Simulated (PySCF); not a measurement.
# Rf⁸⁴⁺, Rf⁸⁵⁺: ionisation energy in even-tempered 16s10p7d4f3g, part 2 of 2

Wanted: the ionisation energy of rutherfordium, up a ladder of methods.

PySCF 2.14.0; even-tempered 16s10p7d4f3g, no relativity, point nucleus. The scripts are equivalent inputs of a driver's runs. The steps go on from the part before.

### 3 Rf⁸⁵⁺, method by method

Level: UHF.

Input file input.py:

```python
from pyscf import gto, scf, dft, mp, cc
mol = gto.M(atom="Rf 0 0 0", charge=85, spin=1, symmetry="D2h",
            basis=gto.etbs([(0, 16, 32, 2.5), (1, 10, 42, 2.5), (2, 7, 42, 2.5), (3, 4, 150, 2.7), (4, 3, 220, 2.7)]))
mf = scf.UHF(mol)
mf.irrep_nelec = {'Ag': (3, 3), 'B1g': (1, 0), 'B1u': (2, 2), 'B2u': (2, 2), 'B3u': (2, 2)}
mf.kernel()
```

Log:

```text
damping factor = 0
level_shift factor = 0
DIIS = <class 'pyscf.scf.diis.CDIIS'>
diis_start_cycle = 1
diis_space = 10
diis_damp = 0
SCF conv_tol = 1e-09
SCF conv_tol_grad = None
number electrons alpha = 10  beta = 9
cycle= 1 E= -25064.7444564636  delta_E= -0.0105  |g|= 0.0862  |ddm|= 0.0183
cycle= 2 E= -25064.7446631388  delta_E= -0.000207  |g|= 0.0181  |ddm|= 0.00375
cycle= 3 E= -25064.7446746717  delta_E= -1.15e-05  |g|= 0.00117  |ddm|= 0.00107
cycle= 4 E= -25064.7446747215  delta_E= -4.98e-08  |g|= 0.000102  |ddm|= 7.15e-05
cycle= 5 E= -25064.7446747219  delta_E= -3.67e-10  |g|= 2.68e-07  |ddm|= 6.05e-06
converged SCF energy = -25064.7446747219  <S^2> = 0.75023048  2S+1 = 2.0002305
```

It used 14 s of CPU time after the integrals (shared host).

The occupied shells:

```tsv
shell	electrons	mean orbital energy (eV)	spread (eV)	rms radius (bohr)
1s α	1	-138052.3	0	0.0168
1s β	1	-138051.8	0	0.0168
2s α	1	-30781.3	0	0.0648
2s β	1	-30764.2	0	0.0648
2p α	3	-30164.2	4.212	0.0554
2p β	3	-30148.1	15.019	0.0554
3s α	1	-12653.4	0	0.151
3s β	1	-12640.6	0	0.151
3p α	3	-12387.4	5.728	0.143
3p β	3	-12369.4	16.691	0.143
3d α	1	-12025.4	0	0.121
```

⟨S²⟩ = 0.750, ⟨L²⟩ = 6.00.

Spin-orbit constants on these orbitals (cm⁻¹; bare nucleus, screened nucleus, mean field): 3d 1137000, 1028000, 1028000. To first order in LS coupling the lowest level has J = 3/2 and lies 191 eV below the centre of the term.

A non-relativistic calculation at this Z misses sizeable relativistic shifts. Spin-orbit coupling, absent here, splits the open shell strongly.

Level: LDA.

Changes to input.py:

```diff
@@ -3,3 +3,3 @@
             basis=gto.etbs([(0, 16, 32, 2.5), (1, 10, 42, 2.5), (2, 7, 42, 2.5), (3, 4, 150, 2.7), (4, 3, 220, 2.7)]))
-mf = scf.UHF(mol)
+mf = dft.UKS(mol, xc="LDA,VWN")
 mf.irrep_nelec = {'Ag': (3, 3), 'B1g': (1, 0), 'B1u': (2, 2), 'B2u': (2, 2), 'B3u': (2, 2)}
```

Log:

```text
damping factor = 0
level_shift factor = 0
DIIS = <class 'pyscf.scf.diis.CDIIS'>
diis_start_cycle = 1
diis_space = 10
diis_damp = 0
SCF conv_tol = 1e-09
SCF conv_tol_grad = None
number electrons alpha = 10  beta = 9
XC functionals = LDA,VWN
    P. A. M. Dirac.,  Math. Proc. Cambridge Philos. Soc. 26, 376 (1930)
    F. Bloch.,  Z. Phys. 57, 545 (1929)
    S. H. Vosko, L. Wilk, and M. Nusair.,  Can. J. Phys. 58, 1200 (1980)
cycle= 1 E= -25052.7801032425  delta_E= -0.025  |g|= 0.0835  |ddm|= 0.0452
cycle= 2 E= -25052.7801390045  delta_E= -3.58e-05  |g|= 0.00485  |ddm|= 0.00189
cycle= 3 E= -25052.7801391788  delta_E= -1.74e-07  |g|= 8.37e-05  |ddm|= 0.000127
cycle= 4 E= -25052.7801391789  delta_E= -9.09e-11  |g|= 1.79e-06  |ddm|= 2.26e-06
converged SCF energy = -25052.7801391789  <S^2> = 0.75006308  2S+1 = 2.0000631
```

It used 1.8 s of CPU time after the integrals (shared host).

Level: PBE.

Input file input.py:

```python
from pyscf import gto, scf, dft, mp, cc
mol = gto.M(atom="Rf 0 0 0", charge=85, spin=1, symmetry="D2h",
            basis=gto.etbs([(0, 16, 32, 2.5), (1, 10, 42, 2.5), (2, 7, 42, 2.5), (3, 4, 150, 2.7), (4, 3, 220, 2.7)]))
mf = dft.UKS(mol, xc="PBE")
mf.irrep_nelec = {'Ag': (3, 3), 'B1g': (1, 0), 'B1u': (2, 2), 'B2u': (2, 2), 'B3u': (2, 2)}
mf.kernel()
```

Log:

```text
damping factor = 0
level_shift factor = 0
DIIS = <class 'pyscf.scf.diis.CDIIS'>
diis_start_cycle = 1
diis_space = 10
diis_damp = 0
SCF conv_tol = 1e-09
SCF conv_tol_grad = None
number electrons alpha = 10  beta = 9
XC functionals = PBE
    J. P. Perdew, K. Burke, and M. Ernzerhof.,  Phys. Rev. Lett. 77, 3865 (1996)
    J. P. Perdew, K. Burke, and M. Ernzerhof.,  Phys. Rev. Lett. 78, 1396 (1997)
    J. P. Perdew, K. Burke, and M. Ernzerhof.,  Phys. Rev. Lett. 77, 3865 (1996)
    J. P. Perdew, K. Burke, and M. Ernzerhof.,  Phys. Rev. Lett. 78, 1396 (1997)
cycle= 1 E= -25065.0314642559  delta_E= -0.0175  |g|= 0.0629  |ddm|= 0.0359
cycle= 2 E= -25065.0314908689  delta_E= -2.66e-05  |g|= 0.00372  |ddm|= 0.00163
cycle= 3 E= -25065.0314909696  delta_E= -1.01e-07  |g|= 6.92e-05  |ddm|= 9.51e-05
cycle= 4 E= -25065.0314909696  delta_E= -1.82e-11  |g|= 1.15e-06  |ddm|= 2.06e-06
converged SCF energy = -25065.0314909696  <S^2> = 0.75008535  2S+1 = 2.0000853
```

It used 2.3 s of CPU time after the integrals (shared host).

Level: PBE0.

Input file input.py:

```python
from pyscf import gto, scf, dft, mp, cc
mol = gto.M(atom="Rf 0 0 0", charge=85, spin=1, symmetry="D2h",
            basis=gto.etbs([(0, 16, 32, 2.5), (1, 10, 42, 2.5), (2, 7, 42, 2.5), (3, 4, 150, 2.7), (4, 3, 220, 2.7)]))
mf = dft.UKS(mol, xc="PBE0")
mf.irrep_nelec = {'Ag': (3, 3), 'B1g': (1, 0), 'B1u': (2, 2), 'B2u': (2, 2), 'B3u': (2, 2)}
mf.kernel()
```

Log:

```text
damping factor = 0
level_shift factor = 0
DIIS = <class 'pyscf.scf.diis.CDIIS'>
diis_start_cycle = 1
diis_space = 10
diis_damp = 0
SCF conv_tol = 1e-09
SCF conv_tol_grad = None
number electrons alpha = 10  beta = 9
XC functionals = PBE0
    C. Adamo and V. Barone.,  J. Chem. Phys. 110, 6158 (1999)
    M. Ernzerhof and G. E. Scuseria.,  J. Chem. Phys. 110, 5029 (1999)
cycle= 1 E= -25065.1997410157  delta_E= -0.0134  |g|= 0.0535  |ddm|= 0.0294
cycle= 2 E= -25065.1997597676  delta_E= -1.88e-05  |g|= 0.00253  |ddm|= 0.00123
cycle= 3 E= -25065.1997599346  delta_E= -1.67e-07  |g|= 0.00023  |ddm|= 0.000128
cycle= 4 E= -25065.199759936  delta_E= -1.39e-09  |g|= 4.03e-06  |ddm|= 1.26e-05
cycle= 5 E= -25065.199759936  delta_E= -1.09e-11  |g|= 1.43e-07  |ddm|= 9.88e-08
converged SCF energy = -25065.199759936  <S^2> = 0.75011544  2S+1 = 2.0001154
```

It used 5.2 s of CPU time after the integrals (shared host).

Level: r2SCAN.

Input file input.py:

```python
from pyscf import gto, scf, dft, mp, cc
mol = gto.M(atom="Rf 0 0 0", charge=85, spin=1, symmetry="D2h",
            basis=gto.etbs([(0, 16, 32, 2.5), (1, 10, 42, 2.5), (2, 7, 42, 2.5), (3, 4, 150, 2.7), (4, 3, 220, 2.7)]))
mf = dft.UKS(mol, xc="R2SCAN")
mf.irrep_nelec = {'Ag': (3, 3), 'B1g': (1, 0), 'B1u': (2, 2), 'B2u': (2, 2), 'B3u': (2, 2)}
mf.kernel()
```

Log:

```text
damping factor = 0
level_shift factor = 0
DIIS = <class 'pyscf.scf.diis.CDIIS'>
diis_start_cycle = 1
diis_space = 10
diis_damp = 0
SCF conv_tol = 1e-09
SCF conv_tol_grad = None
number electrons alpha = 10  beta = 9
XC functionals = R2SCAN
    J. W. Furness, A. D. Kaplan, J. Ning, J. P. Perdew, and J. Sun.,  J. Phys. Chem. Lett. 11, 8208-8215 (2020)
    J. W. Furness, A. D. Kaplan, J. Ning, J. P. Perdew, and J. Sun.,  J. Phys. Chem. Lett. 11, 9248-9248 (2020)
    J. W. Furness, A. D. Kaplan, J. Ning, J. P. Perdew, and J. Sun.,  J. Phys. Chem. Lett. 11, 8208-8215 (2020)
    J. W. Furness, A. D. Kaplan, J. Ning, J. P. Perdew, and J. Sun.,  J. Phys. Chem. Lett. 11, 9248-9248 (2020)
cycle= 1 E= -25065.7165445507  delta_E= -0.0137  |g|= 0.0554  |ddm|= 0.0303
cycle= 2 E= -25065.7165597747  delta_E= -1.52e-05  |g|= 0.00245  |ddm|= 0.00114
cycle= 3 E= -25065.7165598157  delta_E= -4.11e-08  |g|= 0.000132  |ddm|= 5.98e-05
cycle= 4 E= -25065.7165598159  delta_E= -1.78e-10  |g|= 1.1e-06  |ddm|= 4.03e-06
converged SCF energy = -25065.7165598159  <S^2> = 0.75012591  2S+1 = 2.0001259
```

CPU time 6.2 s on a shared host, the integrals not counted.

Level: TPSS.

Input file input.py:

```python
from pyscf import gto, scf, dft, mp, cc
mol = gto.M(atom="Rf 0 0 0", charge=85, spin=1, symmetry="D2h",
            basis=gto.etbs([(0, 16, 32, 2.5), (1, 10, 42, 2.5), (2, 7, 42, 2.5), (3, 4, 150, 2.7), (4, 3, 220, 2.7)]))
mf = dft.UKS(mol, xc="TPSS")
mf.irrep_nelec = {'Ag': (3, 3), 'B1g': (1, 0), 'B1u': (2, 2), 'B2u': (2, 2), 'B3u': (2, 2)}
mf.kernel()
```

Log:

```text
damping factor = 0
level_shift factor = 0
DIIS = <class 'pyscf.scf.diis.CDIIS'>
diis_start_cycle = 1
diis_space = 10
diis_damp = 0
SCF conv_tol = 1e-09
SCF conv_tol_grad = None
number electrons alpha = 10  beta = 9
XC functionals = TPSS
    J. Tao, J. P. Perdew, V. N. Staroverov, and G. E. Scuseria.,  Phys. Rev. Lett. 91, 146401 (2003)
    J. P. Perdew, J. Tao, V. N. Staroverov, and G. E. Scuseria.,  J. Chem. Phys. 120, 6898 (2004)
    J. Tao, J. P. Perdew, V. N. Staroverov, and G. E. Scuseria.,  Phys. Rev. Lett. 91, 146401 (2003)
    J. P. Perdew, J. Tao, V. N. Staroverov, and G. E. Scuseria.,  J. Chem. Phys. 120, 6898 (2004)
cycle= 1 E= -25066.0217635053  delta_E= -0.0136  |g|= 0.0616  |ddm|= 0.0311
cycle= 2 E= -25066.0217860898  delta_E= -2.26e-05  |g|= 0.00335  |ddm|= 0.00146
cycle= 3 E= -25066.0217861633  delta_E= -7.35e-08  |g|= 8.11e-05  |ddm|= 7.98e-05
cycle= 4 E= -25066.0217861634  delta_E= -6.91e-11  |g|= 9.58e-07  |ddm|= 2.56e-06
converged SCF energy = -25066.0217861634  <S^2> = 0.75009943  2S+1 = 2.0000994
```

CPU time 6.3 s on a shared host, the integrals not counted.

Level: BHandHLYP.

Input file input.py:

```python
from pyscf import gto, scf, dft, mp, cc
mol = gto.M(atom="Rf 0 0 0", charge=85, spin=1, symmetry="D2h",
            basis=gto.etbs([(0, 16, 32, 2.5), (1, 10, 42, 2.5), (2, 7, 42, 2.5), (3, 4, 150, 2.7), (4, 3, 220, 2.7)]))
mf = dft.UKS(mol, xc="BHANDHLYP")
mf.irrep_nelec = {'Ag': (3, 3), 'B1g': (1, 0), 'B1u': (2, 2), 'B2u': (2, 2), 'B3u': (2, 2)}
mf.kernel()
```

Log:

```text
damping factor = 0
level_shift factor = 0
DIIS = <class 'pyscf.scf.diis.CDIIS'>
diis_start_cycle = 1
diis_space = 10
diis_damp = 0
SCF conv_tol = 1e-09
SCF conv_tol_grad = None
number electrons alpha = 10  beta = 9
XC functionals = BHANDHLYP
    A. D. Becke.,  J. Chem. Phys. 98, 1372 (1993)
    Defined through Gaussian implementation.
cycle= 1 E= -25066.1002257777  delta_E= -0.0112  |g|= 0.0585  |ddm|= 0.0245
cycle= 2 E= -25066.1002866825  delta_E= -6.09e-05  |g|= 0.00637  |ddm|= 0.00226
cycle= 3 E= -25066.1002879377  delta_E= -1.26e-06  |g|= 0.000454  |ddm|= 0.000355
cycle= 4 E= -25066.1002879445  delta_E= -6.88e-09  |g|= 1.76e-05  |ddm|= 2.78e-05
cycle= 5 E= -25066.1002879445  delta_E= -7.28e-12  |g|= 4.99e-07  |ddm|= 8.26e-07
converged SCF energy = -25066.1002879445  <S^2> = 0.75015218  2S+1 = 2.0001522
```

CPU time 5.1 s on a shared host, the integrals not counted.

Level: MP2 (outer shells).

Input file input.py:

```python
from pyscf import gto, scf, dft, mp, cc
mol = gto.M(atom="Rf 0 0 0", charge=85, spin=1, symmetry="D2h",
            basis=gto.etbs([(0, 16, 32, 2.5), (1, 10, 42, 2.5), (2, 7, 42, 2.5), (3, 4, 150, 2.7), (4, 3, 220, 2.7)]))
mf = scf.UHF(mol)
mf.irrep_nelec = {'Ag': (3, 3), 'B1g': (1, 0), 'B1u': (2, 2), 'B2u': (2, 2), 'B3u': (2, 2)}
mf.kernel()
mp.UMP2(mf, frozen=5).kernel()
```

This step left no log, only its results.

It used 2.5 s of CPU time after the integrals (shared host).

With 9 electrons correlated, the MP2 correlation energy is -0.69523 hartree (-0.18587 same spin, -0.50936 opposite spin); the SCS form gives -0.67319. Largest pairs of shells: 3p-3p -0.5535, 3p-3d -0.0551, 3s-3p -0.0518, 3s-3s -0.0211, 3s-3d -0.0138.

Radial density 4πr²ρ of Rf⁸⁵⁺ at UHF:

```tsv
r (bohr)	density	spin density
0.000235	0.536	0.000
0.000395	1.47	0.000
0.000664	3.92	0.000
0.00112	10.1	0.000
0.00188	24.4	0.000
0.00316	52.9	0.000
0.00532	96.1	0.000
0.00894	132	0.001
0.0150	129	0.025
0.0253	137	0.302
0.0426	173	2.223
0.0716	90.3	7.875
0.120	89.4	8.371
0.202	22.3	1.166
0.341	0.223	0.010
```

### 4 How the shells move

Highest occupied Hartree-Fock shell of each state: Rf⁸⁴⁺ 3d α at -11831.5 eV; Rf⁸⁵⁺ 3d α at -12025.4 eV.

### 5 Differences of total energies

Ionisation energy: Rf⁸⁴⁺ [Ar] 3d2 (3F) → Rf⁸⁵⁺ [Ar] 3d1 (2D).

```tsv
method	value (eV)	less the reference (eV)	CPU time, both states (s)
UHF	11829.2	-370.8	28
LDA	11824.8	-375.2	3.5
PBE	11827.3	-372.7	4.6
PBE0	11828.2	-371.8	8.6
r2SCAN	11831.6	-368.4	11
TPSS	11826.8	-373.2	11
BHandHLYP	11829.5	-370.5	8.6
MP2 (outer shells)	11827.0	-373.0	34
SCS-MP2 (outer shells)	11827.0	-373.0	34
```

Reference: 12200 ± 200 eV (theoretical estimate listed by NIST; NIST Atomic Spectra Database, ionization energies). Spin-orbit coupling is strong in these open shells (close to jj coupling). The scalar numbers leave it out, so it can dominate the gap to the real levels. The calculation is non-relativistic, so it cannot be held against the reference.

Times are CPU seconds on a shared host without the integrals; correlated rows include their Hartree-Fock run, whose time holds the symmetry-adapted start and any spin-orbit constants, while functionals begin from orbitals already made.

### 6 Summary of results

What follows sums up all 2 parts.

| quantity | value |
| --- | --- |
| ionisation energy, Rf⁸⁴⁺ | UHF 11829.2, MP2 (outer shells) 11827.0 eV; reference 12200 ± 200 |

In words: The methods span 6.759 eV, from LDA (11824.8) to r2SCAN (11831.6). The reference is uncertain or not like for like (spin-orbit coupling or other relativistic terms), so no ranking of close methods is drawn. The basis is finite, and no extrapolation was made.
